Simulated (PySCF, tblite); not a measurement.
**Br₂H₆SSi₃: geometry, infrared bands and NMR shifts**

What infrared bands and NMR shifts should Br₂H₆SSi₃ (`[SiH3]S[Si@@H](Br)[SiH2]Br`) show?

Computed with tblite 0.8.0 and PySCF 2.14.0, with density-fitted response routines of our own, on a single molecule in the gas phase. Atoms count from 0, in the outputs and in this text.

### Step 1. The starting structure

12 atoms, charge 0, multiplicity 1; geometry from: force field or distance geometry start.

Bonds of the start (Å): Si0–S1 2.13, S1–Si2 2.17, Si2–Br3 2.22, Si2–Si4 2.31, Si4–Br5 2.21, Si0–H6 1.48, Si0–H7 1.48, Si0–H8 1.48, Si2–H9 1.49, Si4–H10 1.49, Si4–H11 1.49.

### Step 2. Relaxing the molecule with GFN2-xTB

The job: settings as JSON, then the geometry in Å.

```
{"job": {"kind": "relax", "xc": "GFN2-xTB", "basis": "xTB"}, "charge": 0, "multiplicity": 1}
Si    -2.333800     0.020900    -0.023000
S     -1.111000    -0.497400    -1.692300
Si     0.652900    -0.942400    -0.512600
Br     1.980800    -2.167600    -1.796600
Si     1.773300     0.950800     0.198700
Br     3.479300     0.397400     1.488100
H     -1.685900     1.136800     0.705100
H     -2.476400    -1.143300     0.877600
H     -3.661900     0.456300    -0.520600
H      0.236400    -1.779900     0.647700
H      2.283500     1.745700    -0.959500
H      0.864000     1.822100     0.988100
```

Launch:

```sh
> OMP_NUM_THREADS=1 python probes_run.py task.json out
```

This one command runs all jobs of the session in turn.

The log of the run:

```text
step      E/eV     max force
  0    -538.77415    1.000
  1    -538.81921    0.557
  2    -538.85303    0.432
  3    -538.86102    0.351
  4    -538.88213    0.231
  5    -538.88601    0.192
  6    -538.89635    0.159
  7    -538.89932    0.147
  8    -538.90284    0.163
  9    -538.90483    0.138
 10    -538.90737    0.138
 11    -538.90967    0.142
 12    -538.91197    0.116
 13    -538.91406    0.137
 14    -538.91625    0.140
 15    -538.91820    0.119
 16    -538.91961    0.112
 17    -538.92061    0.102
 18    -538.92173    0.133
 19    -538.92350    0.140
 20    -538.92582    0.156
 21    -538.92778    0.103
 22    -538.92878    0.076
 23    -538.92927    0.064
 24    -538.92989    0.083
 25    -538.93108    0.134
 26    -538.93276    0.152
 27    -538.93406    0.104
 28    -538.93450    0.039
 29    -538.93464    0.030
 30    -538.93478    0.046
 31    -538.93504    0.058
 32    -538.93545    0.078
 33    -538.93589    0.072
 34    -538.93615    0.040
 35    -538.93627    0.032
 36    -538.93636    0.031
 37    -538.93654    0.046
 38    -538.93682    0.065
 39    -538.93715    0.066
 40    -538.93738    0.040
 41    -538.93750    0.034
 42    -538.93757    0.029
 43    -538.93767    0.033
 44    -538.93782    0.043
 45    -538.93808    0.062
 46    -538.93844    0.077
 47    -538.93875    0.059
 48    -538.93891    0.028
 49    -538.93900    0.025
 50    -538.93909    0.036
 51    -538.93923    0.046
 52    -538.93948    0.050
 53    -538.93981    0.043
 54    -538.94008    0.035
 55    -538.94023    0.025
 56    -538.94032    0.025
 57    -538.94046    0.027
 58    -538.94072    0.048
 59    -538.94118    0.070
 60    -538.94171    0.069
 61    -538.94212    0.042
 62    -538.94238    0.037
 63    -538.94253    0.038
 64    -538.94267    0.052
 65    -538.94292    0.045
 66    -538.94394    0.071
 67    -538.94470    0.077
 68    -538.94566    0.070
 69    -538.94643    0.060
 70    -538.94702    0.055
 71    -538.94730    0.069
 72    -538.94752    0.072
 73    -538.94791    0.041
 74    -538.94818    0.039
 75    -538.94894    0.052
 76    -538.94947    0.062
 77    -538.95030    0.090
 78    -538.95120    0.089
 79    -538.95171    0.070
 80    -538.95187    0.044
 81    -538.95227    0.040
 82    -538.95245    0.063
 83    -538.95284    0.079
 84    -538.95369    0.106
 85    -538.95363    0.117
 86    -538.95486    0.065
 87    -538.95516    0.031
 88    -538.95541    0.032
 89    -538.95560    0.039
 90    -538.95570    0.047
 91    -538.95596    0.051
 92    -538.95648    0.051
 93    -538.95684    0.038
 94    -538.95710    0.038
 95    -538.95721    0.034
 96    -538.95727    0.045
 97    -538.95735    0.024
 98    -538.95744    0.023
 99    -538.95790    0.045
100    -538.95825    0.059
101    -538.95852    0.036
102    -538.95868    0.044
103    -538.95885    0.031
104    -538.95901    0.044
105    -538.95933    0.065
106    -538.95977    0.070
107    -538.96036    0.063
108    -538.95959    0.176
109    -538.96120    0.086
110    -538.96155    0.044
111    -538.96206    0.070
112    -538.96242    0.042
113    -538.96286    0.044
114    -538.96334    0.050
115    -538.96407    0.098
116    -538.96531    0.101
117    -538.96599    0.180
118    -538.96931    0.100
119    -538.97077    0.064
120    -538.97106    0.067
121    -538.97167    0.038
122    -538.97196    0.038
123    -538.97223    0.041
124    -538.97242    0.033
125    -538.97255    0.030
126    -538.97265    0.021
127    -538.97272    0.019
128    -538.97278    0.015
129    -538.97281    0.010
130    -538.97284    0.010
131    -538.97285    0.010
132    -538.97286    0.008
```

The steps of the relaxation: (not every step is listed)

```csv
step,energy from step 0 (eV),largest force (eV/Å)
0,0.0000,0.9998
1,-0.0451,0.5565
2,-0.0789,0.4323
3,-0.0869,0.3514
4,-0.1080,0.2308
5,-0.1119,0.1918
6,-0.1222,0.1588
7,-0.1252,0.1469
8,-0.1287,0.1635
19,-0.1494,0.1396
30,-0.1606,0.0458
41,-0.1634,0.0337
52,-0.1653,0.0505
63,-0.1684,0.0381
74,-0.1740,0.0392
85,-0.1795,0.1168
96,-0.1831,0.0449
107,-0.1862,0.0634
118,-0.1952,0.1000
127,-0.1986,0.0185
128,-0.1986,0.0153
129,-0.1987,0.0104
130,-0.1987,0.0104
131,-0.1987,0.0105
132,-0.1987,0.0079
```

Distances of close pairs at the start and the end, largest changes first:

```csv
bond,before (Å),after (Å),change (Å)
Si4–H10,1.495,1.457,-0.038
Si0–H8,1.484,1.449,-0.034
Si2–H9,1.490,1.458,-0.032
Si4–H11,1.486,1.459,-0.028
Si0–H6,1.482,1.456,-0.025
Si0–H7,1.479,1.456,-0.023
Si4–Br5,2.209,2.229,+0.020
Si0–S1,2.133,2.151,+0.018
```

The next job starts from the end point, and lists it.

### Step 3. Harmonic vibrations with GFN2-xTB

The job: settings as JSON, then the geometry in Å.

```
{"job": {"kind": "ir", "xc": "GFN2-xTB", "basis": "xTB"}, "charge": 0, "multiplicity": 1}
Si    -2.395959    -0.040954     0.369407
S     -1.267380    -0.351349    -1.435520
Si     0.702728    -0.887861    -0.760638
Br     1.760369    -1.660684    -2.556461
Si     1.933065     0.916768     0.015991
Br     1.528104     1.089691     2.201184
H     -1.769507     1.072501     1.068407
H     -2.301836    -1.275768     1.135490
H     -3.714883     0.243191    -0.159915
H      0.596621    -2.044933     0.120072
H      3.374249     0.722272    -0.069437
H      1.555628     2.216440    -0.527888
```

The log of the run:

```text
mode    cm-1     km/mol
  1       3.4      6.63
  2      17.1      5.26
  3      54.1      7.29
  4      81.4      0.91
  5      83.9      1.24
  6      93.3     12.02
  7     118.0     11.59
  8     134.1      5.65
  9     357.9     19.96
 10     382.8     19.37
 11     407.9     17.83
 12     468.8     25.74
 13     492.3     28.90
 14     522.6     22.67
 15     537.4     31.61
 16     571.1     66.07
 17     580.1    121.35
 18     591.5    680.08
 19     641.7    337.23
 20     702.4    195.19
 21     745.6    131.61
 22     765.2    297.73
 23     770.0    172.24
 24     785.2    432.42
 25    2273.6     74.84
 26    2298.3    203.79
 27    2316.2    174.04
 28    2325.2    307.02
 29    2331.1    101.46
 30    2395.4    248.42
```

The strongest bands and the atoms that carry them (share of the mass-weighted mode):

```csv
cm⁻¹,km/mol,atoms
592,680.1,"H9 56 %, H10 29 %"
642,337.2,H9 92 %
702,195.2,"H11 38 %, H10 32 %, H9 16 %"
765,297.7,"H11 40 %, H10 39 %"
785,432.4,"H6 39 %, H7 39 %, H8 14 %"
2298,203.8,H11 87 %
2325,307.0,"H7 48 %, H6 45 %"
2395,248.4,H8 96 %
```

### Step 4. NMR shieldings: PBE0/pcSseg-1

The job, as its differences from that of step 3:

```diff
@@ -1,2 +1,2 @@
-{"job": {"kind": "ir", "xc": "GFN2-xTB", "basis": "xTB"}, "charge": 0, "multiplicity": 1}
+{"job": {"kind": "nmr", "xc": "PBE0", "basis": "pcSseg-1"}, "charge": 0, "multiplicity": 1}
 Si    -2.395959    -0.040954     0.369407
```

Method: GIAO PBE0/pcSseg-1 NMR shielding, non-relativistic, gas phase.

The log of the run:

```text
coarse grid: 55048 points
cycle   1  E = -6416.9707762331  dE = -2.059e+00  |g| = 9.983e-01  |ddm| = 3.496e+00
cycle   2  E = -6416.9604158641  dE =  1.036e-02  |g| = 5.813e-01  |ddm| = 1.069e+00
cycle   3  E = -6417.0073236192  dE = -4.691e-02  |g| = 2.255e-01  |ddm| = 9.251e-01
cycle   4  E = -6417.0227988915  dE = -1.548e-02  |g| = 4.898e-02  |ddm| = 3.507e-01
cycle   5  E = -6417.0231633974  dE = -3.645e-04  |g| = 7.320e-03  |ddm| = 5.462e-02
cycle   6  E = -6417.0231747803  dE = -1.138e-05  |g| = 2.193e-03  |ddm| = 1.261e-02
cycle   7  E = -6417.0231762415  dE = -1.461e-06  |g| = 5.242e-04  |ddm| = 4.001e-03
final grid: 105904 points
cycle   8  E = -6417.0231629261  dE = -3.944e-08  |g| = 5.892e-04  |ddm| = 2.200e-03
cycle   9  E = -6417.0231628977  dE =  2.832e-08  |g| = 6.609e-04  |ddm| = 1.714e-03
cycle  10  E = -6417.0231630191  dE = -1.214e-07  |g| = 6.654e-05  |ddm| = 9.453e-04
cycle  11  E = -6417.0231630199  dE = -7.603e-10  |g| = 6.966e-06  |ddm| = 7.649e-05
converged SCF energy = -6417.0231630199

GIAO shielding tensors (ppm)
atom      isotropic    diamagn.    paramagn.     s11        s22        s33       span
  0 Si     409.844     879.786    -469.942    381.821    404.468    443.242     61.420
  1 S      769.829    1059.857    -290.027    674.932    774.231    860.324    185.392
  2 Si     337.874     877.123    -539.250    285.253    353.891    374.477     89.224
  3 Br    2626.340    3123.825    -497.486   2379.250   2701.844   2797.927    418.677
  4 Si     384.292     877.486    -493.194    362.702    368.838    421.337     58.636
  5 Br    2830.437    3125.618    -295.182   2703.475   2857.637   2930.197    226.722
  6 H       26.752      29.840      -3.088     21.441     27.196     31.621     10.180
  7 H       26.928      29.222      -2.294     23.607     24.806     32.370      8.763
  8 H       27.038      28.608      -1.569     22.793     24.599     33.722     10.929
  9 H       25.459      28.697      -3.237     21.717     24.776     29.884      8.167
 10 H       26.382      27.347      -0.965     20.923     26.250     31.972     11.049
 11 H       26.323      27.947      -1.624     22.267     25.285     31.417      9.150
```

It took 96 s on 1 thread of Arm Neoverse N1, shared host; peak memory 0.93 GiB.

Shifts follow as δ = σ(reference) − σ, with reference shieldings (ppm) from runs at the same level and on the same kind of geometry: 1H TMS 31.72, 29Si TMS 349.2, 33S CS2 504, 79Br HBr 2622. The references are single molecules in the gas phase. Atoms listed in one row are averaged.

```csv
atoms,environment,σ (ppm),δ (ppm)
H9,"hydrogen on a silicon bonded to Br, S, Si",25.46,6.26
H11,"hydrogen on a silicon bonded to Br, Si",26.32,5.39
H10,"hydrogen on a silicon bonded to Br, Si",26.38,5.34
"H6, H7, H8",hydrogen on a silicon bonded to S,26.91,4.81
Si2,"silicon bonded to Br, S, Si, H",337.9,11.3
Si4,"silicon bonded to Br, Si, 2 H",384.3,-35.1
Si0,"silicon bonded to S, 3 H",409.8,-60.7
S1,sulfur bonded to 2 Si,770,-266
Br3,bromine bonded to Si,2626,-4
Br5,bromine bonded to Si,2830,-208
```

Charges from the same density, by scheme (e):

```csv
atoms,Mulliken,IAO,Hirshfeld,ESP fit
Si0,0.46,0.56,0.31,0.42
S1,-0.50,-0.42,-0.18,-0.32
Si2,0.48,0.51,0.23,0.12
Br3,-0.33,-0.24,-0.10,-0.08
Si4,0.45,0.43,0.24,0.20
Br5,-0.36,-0.27,-0.11,-0.15
```

Mayer bond orders: Si0–S1 0.91, S1–Si2 0.97, Si2–Br3 0.93, Si2–Si4 0.84, Si4–Br5 0.89.

Orbitals, density, ELF and potential are computed afterwards from the orbital file.

Frontier orbitals at PBE0/pcSseg-1, with the share of their density that lies nearest to each atom:

```csv
orbital,energy (eV),lies on
HOMO,-7.52,"S1 63 %; Br5 7 %; Si2, Si4 about 6 % each"
LUMO,-1.48,"Si2, Si4 about 21 % each; Br3, Br5 about 13 % each; H9, H11 about 8 % each"
```

ELF in a plane through or near 5 of the atoms.

Values, 10 rows by 14 columns:
```
0.00 0.00 0.00 0.00 0.00 0.00 0.00 0.00 0.00 0.00 0.00 0.00 0.00 0.00
0.00 0.00 0.00 0.00 0.00 0.06 0.03 0.00 0.00 0.00 0.00 0.00 0.00 0.00
0.00 0.00 0.00 0.00 0.30 0.66 0.63 0.06 0.01 0.14 0.00 0.00 0.00 0.00
0.00 0.00 0.03 0.04 0.22 0.58 0.49 0.02 0.97 1.00 0.36 0.01 0.00 0.00
0.00 0.01 0.98 1.00 0.19 0.38 0.31 0.01 0.75 0.45 0.20 0.71 0.20 0.00
0.00 0.00 0.87 0.97 0.54 0.97 0.66 0.49 0.63 0.17 0.27 0.87 0.36 0.00
0.00 0.00 0.00 0.03 0.20 0.53 0.60 0.80 0.79 0.64 0.06 0.02 0.00 0.00
0.00 0.00 0.02 0.63 0.76 0.29 0.67 0.07 0.60 0.59 0.02 0.00 0.00 0.00
0.00 0.00 0.00 0.33 0.78 0.82 0.76 0.03 0.00 0.00 0.00 0.00 0.00 0.00
0.00 0.00 0.00 0.00 0.09 0.24 0.10 0.00 0.00 0.00 0.00 0.00 0.00 0.00
```
The map spans 12.4 Å across and 11.0 Å up, centred on the molecule. Atoms in the plane (x, y in Å): Si0 (2.4, 0.3), Si2 (-0.7, -1.1), Si4 (-2.0, 0.7), H6 (1.8, 1.6), H10 (-3.4, 0.5).

log10 of the density (e/Å³) in the same plane.

Values, 10 rows by 14 columns:
```
-4.0 -4.0 -4.0 -4.0 -4.0 -4.0 -4.0 -4.0 -4.0 -4.0 -4.0 -4.0 -4.0 -4.0
-4.0 -4.0 -4.0 -4.0 -3.0 -2.4 -2.6 -3.5 -4.0 -4.0 -4.0 -4.0 -4.0 -4.0
-4.0 -4.0 -3.9 -2.7 -1.7 -1.1 -1.2 -2.1 -2.6 -2.5 -3.0 -3.7 -4.0 -4.0
-4.0 -3.6 -2.5 -1.8 -1.0 -0.5 -0.8 -1.7 -1.0 -0.5 -1.6 -2.5 -3.2 -4.0
-4.0 -3.0 -1.4 -0.2  0.0  0.6 -0.9 -1.7 -0.7 -0.1 -0.6 -1.1 -2.2 -3.5
-4.0 -3.2 -1.7 -0.9 -0.7 -0.2 -0.3 -0.7 -0.5 -0.1 -0.4 -0.9 -2.0 -3.4
-4.0 -4.0 -3.0 -1.9 -1.2 -0.4  0.7 -0.3 -0.2 -0.7 -1.6 -2.3 -3.0 -4.0
-4.0 -4.0 -2.7 -1.2  0.0  0.7 -0.4 -1.3 -1.3 -1.6 -2.6 -3.6 -4.0 -4.0
-4.0 -4.0 -3.0 -1.6 -0.6 -0.2 -0.9 -2.2 -2.9 -3.2 -4.0 -4.0 -4.0 -4.0
-4.0 -4.0 -4.0 -3.0 -2.2 -1.9 -2.3 -3.6 -4.0 -4.0 -4.0 -4.0 -4.0 -4.0
```
The map spans 12.4 Å across and 11.0 Å up, centred on the molecule. Atoms in the plane (x, y in Å): Si0 (2.4, 0.3), Si2 (-0.7, -1.1), Si4 (-2.0, 0.7), H6 (1.8, 1.6), H10 (-3.4, 0.5).

On the surface of density 0.002 e/bohr³ the electrostatic potential runs from -0.75 V near S1 to 1.65 V near H6.

### Step 5. Outcome

```
                                                              quantity                       value
                             strongest single infrared mode (GFN2-xTB)        592 cm⁻¹, 680 km/mol
                                          zero-point energy (GFN2-xTB)               34.1 kcal/mol
1H shifts against TMS (PBE0/pcSseg-1, means over atoms taken as alike)  6.26, 5.39, 5.34, 4.81 ppm
                               29Si shifts against TMS (PBE0/pcSseg-1)      11.3, -35.1, -60.7 ppm
                                33S shifts against CS2 (PBE0/pcSseg-1)                    -266 ppm
                               79Br shifts against HBr (PBE0/pcSseg-1)                -4, -208 ppm
                                 surface potential, least and greatest          -0.75 V and 1.65 V
```

**Reading.** The optimisation took 132 steps and gained 0.199 eV; among the close pairs (by a distance rule), Si4–H10 changed most, from 1.495 to 1.457 Å. No mode is imaginary among the 30: a minimum at this level. The strongest single mode, at 592 cm⁻¹, moves mainly H9 and H10. GFN2-xTB is a fitted tight-binding method: band positions and strengths are rough. Its intensities can rank the bands wrongly. At PBE0/pcSseg-1: The largest span, 419 ppm, is at Br3, where the paramagnetic term is -497 ppm. At PBE0/pcSseg-1, counted by nearest atom on the grid, the HOMO lies on S1 63 %; Br5 7 %, the LUMO on Si2, Si4 about 21 % each; Br3, Br5 about 13 % each. Spin-orbit coupling is left out, which matters for shieldings and couplings at and beside the heavy atoms.
